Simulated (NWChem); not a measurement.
System: C3H4F2; SMILES CC=C(F)F

All runs: NWChem. Pople sets run with spherical d functions. Geometry: optimised at B3LYP/6-31G* (spherical d). Level: B3LYP/6-31G* with SMD (1 M gas to 1 M solution), gas-phase geometry.

For solvent toluene:

```
Quantity                                     Value
-------------------------------------------  -----
solvation free energy (kcal/mol)              -1.1
cavity-dispersion-structure term (kcal/mol)   -0.1
dipole in solution (D)                        1.61
```

What are these values for solvent water?

The solvation free energy (kcal/mol) is 2.4, the cavity-dispersion-structure term (kcal/mol) is 4.1 and the dipole in solution (D) comes out as 1.80.
